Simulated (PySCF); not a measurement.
# C5H9BO2: runs on many settings, part 2 of 3

PySCF 2.14.0. Atoms count from 0.

### 4 Indirect couplings: PBE/pcSseg-1

Job settings and geometry (Å):

```
{"job": {"kind": "j", "xc": "PBE", "basis": "pcSseg-1", "scf": {"guess": "huckel"}}, "charge": 0, "multiplicity": 1}
C     -1.440374     1.012046    -1.114522
B     -0.709850     0.191410     0.006724
C     -1.435667    -0.904236     0.870493
C      0.839456     0.473605     0.189672
C      1.767217    -0.483854     0.957936
O      2.453404    -0.815054    -0.264528
C      1.686144     0.028838    -0.994020
O      1.723608     0.267801    -2.158437
H     -2.419972     0.625479    -1.382818
H     -0.832248     1.062811    -2.017041
H     -1.582553     2.045356    -0.798099
H     -1.096691    -0.938131     1.904425
H     -1.220810    -1.886311     0.445869
H     -2.517282    -0.798165     0.873638
H      1.026418     1.526083     0.406483
H      2.450560    -0.026420     1.674441
H      1.301642    -1.369229     1.389873
```

Method: PBE/pcSseg-1 indirect spin-spin coupling, non-relativistic, gas phase.

What it wrote:

```text
final grid: 138016 points
cycle   1  E = -351.8218795829  dE =  1.495e+01  |g| = 7.737e+00  |ddm| = 8.869e+00
cycle   2  E = -243.1055050182  dE =  1.087e+02  |g| = 2.067e+01  |ddm| = 4.677e+01
cycle   3  E = -347.0785300277  dE = -1.040e+02  |g| = 7.861e+00  |ddm| = 5.301e+01
cycle   4  E = -359.4040549266  dE = -1.233e+01  |g| = 5.379e+00  |ddm| = 3.807e+01
cycle   5  E = -364.1487634344  dE = -4.745e+00  |g| = 4.294e+00  |ddm| = 1.350e+01
cycle   6  E = -368.2392339700  dE = -4.090e+00  |g| = 2.409e+00  |ddm| = 8.301e+00
cycle   7  E = -370.5068820168  dE = -2.268e+00  |g| = 9.823e-01  |ddm| = 2.852e+00
cycle   8  E = -370.6529024937  dE = -1.460e-01  |g| = 6.797e-01  |ddm| = 1.348e+00
cycle   9  E = -370.7230596159  dE = -7.016e-02  |g| = 4.111e-01  |ddm| = 7.329e-01
cycle  10  E = -370.7506492443  dE = -2.759e-02  |g| = 1.467e-01  |ddm| = 3.657e-01
cycle  11  E = -370.7555815171  dE = -4.932e-03  |g| = 3.819e-02  |ddm| = 1.398e-01
cycle  12  E = -370.7558581429  dE = -2.766e-04  |g| = 2.674e-02  |ddm| = 5.728e-02
cycle  13  E = -370.7560017542  dE = -1.436e-04  |g| = 6.189e-03  |ddm| = 2.124e-02
cycle  14  E = -370.7560081626  dE = -6.408e-06  |g| = 2.028e-03  |ddm| = 5.884e-03
cycle  15  E = -370.7560091189  dE = -9.563e-07  |g| = 4.889e-04  |ddm| = 2.339e-03
cycle  16  E = -370.7560091775  dE = -5.857e-08  |g| = 1.174e-04  |ddm| = 5.469e-04
cycle  17  E = -370.7560091795  dE = -1.938e-09  |g| = 7.545e-05  |ddm| = 1.460e-04
cycle  18  E = -370.7560091805  dE = -1.055e-09  |g| = 3.539e-05  |ddm| = 8.354e-05
cycle  19  E = -370.7560091807  dE = -2.012e-10  |g| = 2.052e-05  |ddm| = 3.464e-05
converged SCF energy = -370.7560091807

Indirect spin-spin couplings (Hz)
  i      j    bonds     total        FC       PSO       DSO        SD
  0 C    1 B    1     60.838    62.786    -2.411     0.220     0.243
  0 C    2 C    2      3.442     3.730    -0.286    -0.002         -
  0 C    3 C    2      2.988     3.190    -0.249     0.047         -
  0 C    4 C    3      3.524     3.579    -0.010    -0.044         -
  0 C    6 C    3      0.940     0.953    -0.057     0.044         -
  0 C    7 O    4     -0.442    -0.451     0.018    -0.009         -
  0 C    8 H    1    130.275   127.883     1.794     0.597         -
  0 C    9 H    1    128.109   125.739     1.716     0.654         -
  0 C   10 H    1    122.839   120.094     2.123     0.623         -
  0 C   11 H    3      4.042     4.154     0.189    -0.300         -
  0 C   12 H    3     -0.608    -0.513     0.055    -0.150         -
  0 C   13 H    3      2.848     2.945    -0.145     0.049         -
  0 C   14 H    3      0.558     0.577    -0.078     0.059         -
  0 C   16 H    4     -0.265    -0.217     0.127    -0.175         -
  1 B    2 C    1     60.683    62.520    -2.310     0.219     0.253
  1 B    3 C    1     56.025    57.670    -2.234     0.322     0.267
  1 B    4 C    2     -1.337    -1.194    -0.156     0.030    -0.018
  1 B    5 O    3     -0.521    -0.261    -0.407     0.030     0.116
  1 B    6 C    2     -2.242    -2.380     0.090     0.116    -0.068
  1 B    7 O    3     -0.946    -0.322    -0.440     0.007    -0.191
  1 B    8 H    2     -3.623    -3.040    -0.410    -0.211     0.038
  1 B    9 H    2     -2.187    -1.951    -0.255    -0.093     0.111
  1 B   10 H    2     -0.261    -0.366    -0.009    -0.122     0.236
  1 B   11 H    2     -3.026    -2.682    -0.254    -0.170     0.080
  1 B   12 H    2     -0.246    -0.478     0.020    -0.063     0.275
  1 B   13 H    2     -3.410    -2.865    -0.397    -0.195     0.047
  1 B   14 H    2     -2.039    -1.956    -0.223    -0.002     0.141
  1 B   15 H    3      1.843     1.944     0.251    -0.359     0.007
  1 B   16 H    3      2.506     2.682    -0.322     0.171    -0.024
  2 C    3 C    2      3.345     3.547    -0.240     0.039         -
  2 C    4 C    3      2.963     3.044    -0.118     0.036         -
  2 C    6 C    3      1.422     1.376     0.041     0.005         -
  2 C    8 H    3      3.255     3.336    -0.131     0.050         -
  2 C    9 H    3      3.172     3.268     0.171    -0.267         -
  2 C   10 H    3     -0.103    -0.001     0.101    -0.203         -
  2 C   11 H    1    127.392   124.897     1.879     0.617         -
  2 C   12 H    1    121.383   118.676     2.077     0.630         -
  2 C   13 H    1    132.275   129.956     1.736     0.582         -
  2 C   14 H    3      0.164     0.238     0.147    -0.221         -
  2 C   16 H    4      0.181     0.089    -0.222     0.315         -
  3 C    4 C    1     40.172    39.907     0.002     0.264         -
  3 C    5 O    2     -4.810    -5.792     0.988    -0.006         -
  3 C    6 C    1     43.304    44.215    -1.270     0.359         -
  3 C    7 O    2     -0.377    -1.817     1.401     0.038         -
  3 C    8 H    3      5.428     5.494     0.187    -0.253         -
  3 C    9 H    3      1.359     1.361    -0.206     0.204         -
  3 C   10 H    3     -0.275    -0.269    -0.082     0.076         -
  3 C   11 H    3      1.220     1.269    -0.206     0.157         -
  3 C   12 H    3     -0.601    -0.528    -0.096     0.023         -
  3 C   13 H    3      5.404     5.481     0.163    -0.240         -
  3 C   14 H    1    144.964   142.673     1.137     1.154         -
  3 C   15 H    2     -0.742    -0.705     0.092    -0.129         -
  3 C   16 H    2      0.369     0.346     0.116    -0.093         -
  4 C    5 O    1     11.389    13.955    -2.439    -0.127         -
  4 C    6 C    2     -9.167    -9.029    -0.230     0.092         -
  4 C    7 O    3     -0.935    -1.380     0.366     0.079         -
  4 C    8 H    4      1.352     1.414     0.177    -0.238         -
  4 C   10 H    4     -0.320    -0.270     0.140    -0.190         -
  4 C   11 H    4      0.339     0.274    -0.212     0.276         -
  4 C   13 H    4      1.038     1.080     0.173    -0.216         -
  4 C   14 H    2     -1.772    -1.750     0.048    -0.070         -
  4 C   15 H    1    159.860   158.858     0.019     0.984         -
  4 C   16 H    1    160.703   159.726    -0.052     1.029         -
  5 O    6 C    1     21.764    14.395     7.542    -0.173         -
  5 O   14 H    3     -0.066    -0.326     0.041     0.219         -
  5 O   15 H    2     -5.531    -5.015    -0.609     0.092         -
  5 O   16 H    2     -6.056    -5.604    -0.528     0.076         -
  6 C    7 O    1      7.843    -3.327    11.288    -0.119         -
  6 C    8 H    4     -0.220    -0.180     0.086    -0.125         -
  6 C    9 H    4      0.191     0.287    -0.447     0.352         -
  6 C   10 H    4      1.415     1.467    -0.014    -0.038         -
  6 C   11 H    4      0.429     0.416     0.109    -0.096         -
  6 C   12 H    4      1.559     1.504    -0.060     0.115         -
  6 C   13 H    4     -0.365    -0.357     0.165    -0.173         -
  6 C   14 H    2     -7.240    -7.455    -0.002     0.217         -
  6 C   15 H    3      2.940     3.174     0.061    -0.295         -
  6 C   16 H    3      3.387     3.618     0.066    -0.296         -
  7 O   14 H    3     -1.034    -1.099    -0.068     0.134         -
  7 O   15 H    4     -0.334    -0.659     0.052     0.272         -
  7 O   16 H    4     -0.443    -0.759     0.043     0.272         -
  8 H    9 H    2     -9.890    -9.848     2.495    -2.537         -
  8 H   10 H    2    -13.226   -13.220     2.541    -2.547         -
  8 H   11 H    4      0.343     0.555     1.027    -1.239         -
  8 H   12 H    4     -0.367    -0.299     0.164    -0.232         -
  8 H   14 H    4      0.201     0.397     1.105    -1.302         -
  8 H   15 H    5     -0.158     0.026     0.947    -1.130         -
  8 H   16 H    5     -0.204    -0.068     0.591    -0.728         -
  9 H   10 H    2    -16.174   -16.225     2.302    -2.252         -
  9 H   11 H    4     -1.452    -1.192     1.199    -1.460         -
  9 H   12 H    4      3.055     3.206     0.520    -0.671         -
  9 H   13 H    4      0.706     0.906     0.974    -1.174         -
  9 H   14 H    4      1.009     0.991    -0.126     0.145         -
  9 H   16 H    5     -0.162    -0.004     0.676    -0.834         -
 10 H   11 H    4      2.703     2.895     0.738    -0.931         -
 10 H   12 H    4      1.792     2.052     1.206    -1.466         -
 10 H   13 H    4     -0.389    -0.289     0.323    -0.423         -
 10 H   14 H    4      1.650     1.506    -0.766     0.910         -
 10 H   16 H    5     -0.167    -0.008     0.735    -0.894         -
 11 H   12 H    2    -15.152   -15.192     2.399    -2.359         -
 11 H   13 H    2     -9.383    -9.330     2.581    -2.634         -
 11 H   14 H    4      0.316     0.399     0.386    -0.468         -
 11 H   16 H    5      0.272    -0.094    -1.804     2.170         -
 12 H   13 H    2    -14.032   -14.024     2.472    -2.480         -
 12 H   14 H    4      1.068     1.301     1.208    -1.441         -
 12 H   15 H    5     -0.150    -0.014     0.790    -0.926         -
 12 H   16 H    5      0.204    -0.048    -1.355     1.607         -
 13 H   14 H    4      0.644     0.839     0.930    -1.125         -
 13 H   15 H    5     -0.186    -0.013     0.957    -1.129         -
 14 H   15 H    3      3.187     3.143    -0.266     0.310         -
 14 H   16 H    3      2.546     2.871     1.915    -2.239         -
 15 H   16 H    2     -5.483    -5.388     2.142    -2.237         -
```

Wall time 47 s (1 thread of Arm Neoverse V1, shared host); peak memory 0.76 GiB.

This basis has no tight s functions, so the Fermi-contact terms are rough.

Key values: J(C4,H16) 160.7 Hz, J(C4,H15) 159.9 Hz, J(C3,H14) 145.0 Hz (means over like pairs).

### 5 Ultraviolet spectrum: r2SCAN/def2-SVPD

Job settings and geometry (Å):

```
{"job": {"kind": "uv", "xc": "r2SCAN", "basis": "def2-SVPD", "nstates": 1, "ntriplets": 2, "tda": false, "scf": {"max_cycle": 57}}, "charge": 0, "multiplicity": 1}
C     -1.296337     0.910841    -1.003070
B     -0.638865     0.172269     0.006052
C     -1.292100    -0.813812     0.783444
C      0.755510     0.426244     0.170705
C      1.590495    -0.435469     0.862142
O      2.208064    -0.733549    -0.238075
C      1.517530     0.025954    -0.894618
O      1.551247     0.241021    -1.942593
H     -2.177975     0.562931    -1.244536
H     -0.749023     0.956530    -1.815337
H     -1.424298     1.840820    -0.718289
H     -0.987022    -0.844318     1.713982
H     -1.098729    -1.697680     0.401282
H     -2.265554    -0.718348     0.786274
H      0.923776     1.373475     0.365835
H      2.205504    -0.023778     1.506997
H      1.171478    -1.232306     1.250886
```

Method: r2SCAN/def2-SVPD.

What it wrote:

```text
NotImplementedError: meta-GGA kernel
```

Wall time 52 s (1 thread of Arm Neoverse V1, shared host); peak memory 0.76 GiB.

**What went wrong.** This response code has no terms for the kinetic-energy density, so it refuses meta-GGA functionals here. Besides, the coordinates were scaled in this input. The remedy is to take a GGA or a hybrid, or another code, and undo the other change.

### 6 Indirect couplings: PBE0/6-31++G**

Job settings and geometry (Å):

```
{"job": {"kind": "j", "xc": "PBE0", "basis": "6-31++G**", "scf": {"guess": "atom"}}, "charge": 0, "multiplicity": 1}
C     -1.440374     1.012046    -1.114522
B     -0.709850     0.191410     0.006724
C     -1.435667    -0.904236     0.870493
C      0.839456     0.473605     0.189672
C      1.767217    -0.483854     0.957936
O      2.453404    -0.815054    -0.264528
C      1.686144     0.028838    -0.994020
O      1.723608     0.267801    -2.158437
H     -2.419972     0.625479    -1.382818
H     -0.832248     1.062811    -2.017041
H     -1.582553     2.045356    -0.798099
H     -1.096691    -0.938131     1.904425
H     -1.220810    -1.886311     0.445869
H     -2.517282    -0.798165     0.873638
H      1.026418     1.526083     0.406483
H      2.450560    -0.026420     1.674441
H      1.301642    -1.369229     1.389873
```

Level: PBE0/6-31++G** indirect spin-spin coupling, non-relativistic, gas phase.

What it wrote:

```text
final grid: 138016 points
cycle   1  E = -370.3172339080  dE =  2.388e+00  |g| = 1.449e+00  |ddm| = 4.870e+00
cycle   2  E = -370.1867748286  dE =  1.305e-01  |g| = 1.607e+00  |ddm| = 1.452e+01
cycle   3  E = -370.8246816240  dE = -6.379e-01  |g| = 2.760e-01  |ddm| = 1.285e+01
cycle   4  E = -370.8370298468  dE = -1.235e-02  |g| = 1.167e-01  |ddm| = 4.175e-01
cycle   5  E = -370.8396156565  dE = -2.586e-03  |g| = 3.231e-02  |ddm| = 2.438e-01
cycle   6  E = -370.8398182797  dE = -2.026e-04  |g| = 8.743e-03  |ddm| = 5.334e-02
cycle   7  E = -370.8398315905  dE = -1.331e-05  |g| = 2.623e-03  |ddm| = 2.606e-02
cycle   8  E = -370.8398331887  dE = -1.598e-06  |g| = 5.114e-04  |ddm| = 6.126e-03
cycle   9  E = -370.8398332494  dE = -6.066e-08  |g| = 1.507e-04  |ddm| = 1.618e-03
cycle  10  E = -370.8398332552  dE = -5.864e-09  |g| = 3.138e-05  |ddm| = 4.693e-04
cycle  11  E = -370.8398332555  dE = -2.626e-10  |g| = 7.855e-06  |ddm| = 8.043e-05
converged SCF energy = -370.8398332555

Indirect spin-spin couplings (Hz)
  i      j    bonds     total        FC       PSO       DSO        SD
  0 C    1 B    1     67.052    68.457    -1.877     0.220     0.252
  0 C    2 C    2      2.777     2.991    -0.212    -0.002         -
  0 C    3 C    2      1.723     1.857    -0.180     0.046         -
  0 C    4 C    3      3.223     3.266     0.002    -0.044         -
  0 C    6 C    3      0.897     0.891    -0.037     0.043         -
  0 C    7 O    4     -0.367    -0.379     0.021    -0.009         -
  0 C    8 H    1    135.393   133.424     1.368     0.601         -
  0 C    9 H    1    134.011   132.061     1.297     0.654         -
  0 C   10 H    1    127.206   124.948     1.630     0.628         -
  0 C   11 H    3      3.638     3.774     0.164    -0.301         -
  0 C   12 H    3     -0.678    -0.593     0.066    -0.151         -
  0 C   13 H    3      2.741     2.787    -0.094     0.048         -
  0 C   14 H    3      0.460     0.438    -0.036     0.058         -
  0 C   16 H    4     -0.293    -0.234     0.117    -0.176         -
  1 B    2 C    1     71.565    72.900    -1.809     0.218     0.256
  1 B    3 C    1     68.230    69.322    -1.672     0.319     0.261
  1 B    4 C    2     -0.036     0.067    -0.114     0.030    -0.019
  1 B    5 O    3     -0.512    -0.346    -0.290     0.029     0.095
  1 B    6 C    2     -1.437    -1.594     0.095     0.116    -0.054
  1 B    7 O    3     -0.821    -0.386    -0.304     0.007    -0.137
  1 B    8 H    2     -4.366    -3.824    -0.376    -0.213     0.046
  1 B    9 H    2     -3.141    -2.922    -0.230    -0.095     0.106
  1 B   10 H    2     -0.315    -0.404     0.000    -0.122     0.211
  1 B   11 H    2     -3.565    -3.239    -0.236    -0.171     0.081
  1 B   12 H    2     -0.132    -0.329     0.019    -0.065     0.243
  1 B   13 H    2     -4.193    -3.681    -0.369    -0.196     0.053
  1 B   14 H    2     -3.510    -3.440    -0.196    -0.003     0.129
  1 B   15 H    3      1.803     1.976     0.183    -0.359     0.003
  1 B   16 H    3      2.284     2.417    -0.280     0.170    -0.023
  2 C    3 C    2      3.719     3.861    -0.180     0.038         -
  2 C    4 C    3      2.224     2.276    -0.088     0.036         -
  2 C    6 C    3      1.427     1.379     0.042     0.005         -
  2 C    8 H    3      3.144     3.178    -0.083     0.049         -
  2 C    9 H    3      2.884     3.002     0.150    -0.267         -
  2 C   10 H    3     -0.276    -0.173     0.101    -0.204         -
  2 C   11 H    1    132.277   130.221     1.435     0.621         -
  2 C   12 H    1    126.546   124.326     1.586     0.634         -
  2 C   13 H    1    138.052   136.147     1.321     0.584         -
  2 C   14 H    3      0.037     0.123     0.135    -0.222         -
  2 C   16 H    4      0.259     0.122    -0.177     0.315         -
  3 C    4 C    1     48.756    48.407     0.084     0.266         -
  3 C    5 O    2     -4.235    -5.069     0.844    -0.010         -
  3 C    6 C    1     49.976    50.688    -1.072     0.360         -
  3 C    7 O    2     -0.937    -2.219     1.246     0.036         -
  3 C    8 H    3      5.425     5.530     0.150    -0.255         -
  3 C    9 H    3      1.329     1.268    -0.142     0.203         -
  3 C   10 H    3     -0.207    -0.221    -0.061     0.075         -
  3 C   11 H    3      1.159     1.164    -0.160     0.155         -
  3 C   12 H    3     -0.736    -0.679    -0.079     0.022         -
  3 C   13 H    3      4.983     5.099     0.125    -0.241         -
  3 C   14 H    1    147.956   146.062     0.742     1.152         -
  3 C   15 H    2     -1.540    -1.514     0.101    -0.128         -
  3 C   16 H    2     -0.704    -0.742     0.131    -0.092         -
  4 C    5 O    1      7.414     9.767    -2.219    -0.134         -
  4 C    6 C    2     -7.396    -7.280    -0.210     0.094         -
  4 C    7 O    3     -0.908    -1.318     0.333     0.077         -
  4 C    8 H    4      1.364     1.449     0.154    -0.238         -
  4 C   10 H    4     -0.345    -0.284     0.129    -0.190         -
  4 C   11 H    4      0.430     0.315    -0.159     0.274         -
  4 C   13 H    4      0.935     1.002     0.149    -0.217         -
  4 C   14 H    2     -2.783    -2.818     0.105    -0.070         -
  4 C   15 H    1    167.307   166.513    -0.176     0.969         -
  4 C   16 H    1    168.476   167.688    -0.224     1.012         -
  5 O    6 C    1     14.256     8.122     6.315    -0.180         -
  5 O   14 H    3     -0.218    -0.473     0.042     0.213         -
  5 O   15 H    2     -4.892    -4.453    -0.524     0.086         -
  5 O   16 H    2     -5.318    -4.932    -0.457     0.071         -
  6 C    7 O    1      8.345    -1.912    10.384    -0.127         -
  6 C    8 H    4     -0.261    -0.216     0.081    -0.126         -
  6 C    9 H    4      0.220     0.233    -0.362     0.349         -
  6 C   10 H    4      1.298     1.335     0.002    -0.039         -
  6 C   11 H    4      0.328     0.321     0.103    -0.096         -
  6 C   12 H    4      1.567     1.484    -0.033     0.116         -
  6 C   13 H    4     -0.437    -0.409     0.146    -0.173         -
  6 C   14 H    2     -9.171    -9.441     0.054     0.217         -
  6 C   15 H    3      3.459     3.736     0.017    -0.293         -
  6 C   16 H    3      3.802     4.077     0.019    -0.294         -
  7 O   14 H    3     -1.382    -1.486    -0.026     0.129         -
  7 O   15 H    4     -0.281    -0.665     0.115     0.268         -
  7 O   16 H    4     -0.347    -0.723     0.107     0.269         -
  8 H    9 H    2    -13.988   -13.502     2.059    -2.545         -
  8 H   10 H    2    -18.051   -17.640     2.142    -2.552         -
  8 H   11 H    4      0.269     0.673     0.837    -1.241         -
  8 H   12 H    4     -0.407    -0.322     0.148    -0.234         -
  8 H   13 H    4      0.189    -0.153    -0.814     1.156         -
  8 H   15 H    5     -0.310     0.039     0.781    -1.130         -
  8 H   16 H    5     -0.315    -0.079     0.492    -0.728         -
  9 H   10 H    2    -21.742   -21.462     1.978    -2.258         -
  9 H   11 H    4     -1.833    -1.339     0.966    -1.461         -
  9 H   12 H    4      3.039     3.294     0.417    -0.672         -
  9 H   13 H    4      0.621     1.000     0.796    -1.175         -
  9 H   14 H    4      1.019     0.947    -0.071     0.142         -
  9 H   15 H    5     -0.201     0.113     0.730    -1.044         -
  9 H   16 H    5     -0.287    -0.014     0.561    -0.835         -
 10 H   11 H    4      2.722     3.059     0.594    -0.932         -
 10 H   12 H    4      1.614     2.105     0.975    -1.467         -
 10 H   13 H    4     -0.473    -0.327     0.279    -0.425         -
 10 H   14 H    4      2.022     1.723    -0.610     0.909         -
 10 H   15 H    5     -0.202     0.014     0.505    -0.720         -
 10 H   16 H    5     -0.293    -0.004     0.606    -0.895         -
 11 H   12 H    2    -20.469   -20.153     2.048    -2.365         -
 11 H   13 H    2    -13.488   -12.981     2.134    -2.640         -
 11 H   14 H    4      0.185     0.335     0.319    -0.469         -
 11 H   16 H    5      0.548    -0.130    -1.494     2.172         -
 12 H   13 H    2    -19.069   -18.674     2.092    -2.487         -
 12 H   14 H    4      0.910     1.378     0.974    -1.442         -
 12 H   15 H    5     -0.283    -0.008     0.652    -0.927         -
 12 H   16 H    5      0.500     0.009    -1.116     1.607         -
 13 H   14 H    4      0.518     0.894     0.749    -1.126         -
 13 H   15 H    5     -0.346    -0.003     0.787    -1.130         -
 13 H   16 H    5     -0.272    -0.068     0.551    -0.756         -
 14 H   15 H    3      5.340     5.187    -0.152     0.305         -
 14 H   16 H    3      3.025     3.763     1.504    -2.242         -
 15 H   16 H    2     -8.598    -8.093     1.740    -2.245         -
```

Run time: 42 s. Hardware: 1 thread of Arm Neoverse V1, shared host; peak memory 0.88 GiB.

This basis has no tight s functions, so the Fermi-contact terms are rough.

In short: J(C4,H16) 168.5 Hz, J(C4,H15) 167.3 Hz, J(C3,H14) 148.0 Hz (means over like pairs).

### 7 Side by side: spin-spin couplings

Couplings (Hz), each a mean over the pairs like the one named, with basis size and wall time:

```tsv
run	C4–H16	C4–H15	C3–H14	C0–H8	C0–B1	B1–C3	C3–C6	functions	time
PBE0/pcSseg-1	164.4	164.1	146.8	129.5	62.0	57.6	48.1	181	33 s
PBE0/pcSseg-0 in chloroform	168.2	170.1	139.5	123.6	93.0	83.1	63.8	90	17 s
PBE/pcSseg-1	160.7	159.9	145.0	127.0	60.8	56.0	43.3	181	47 s
PBE0/6-31++G**	168.5	167.3	148.0	132.2	69.3	68.2	50.0	198	42 s
```

(Part 2 of 3 ends here.)
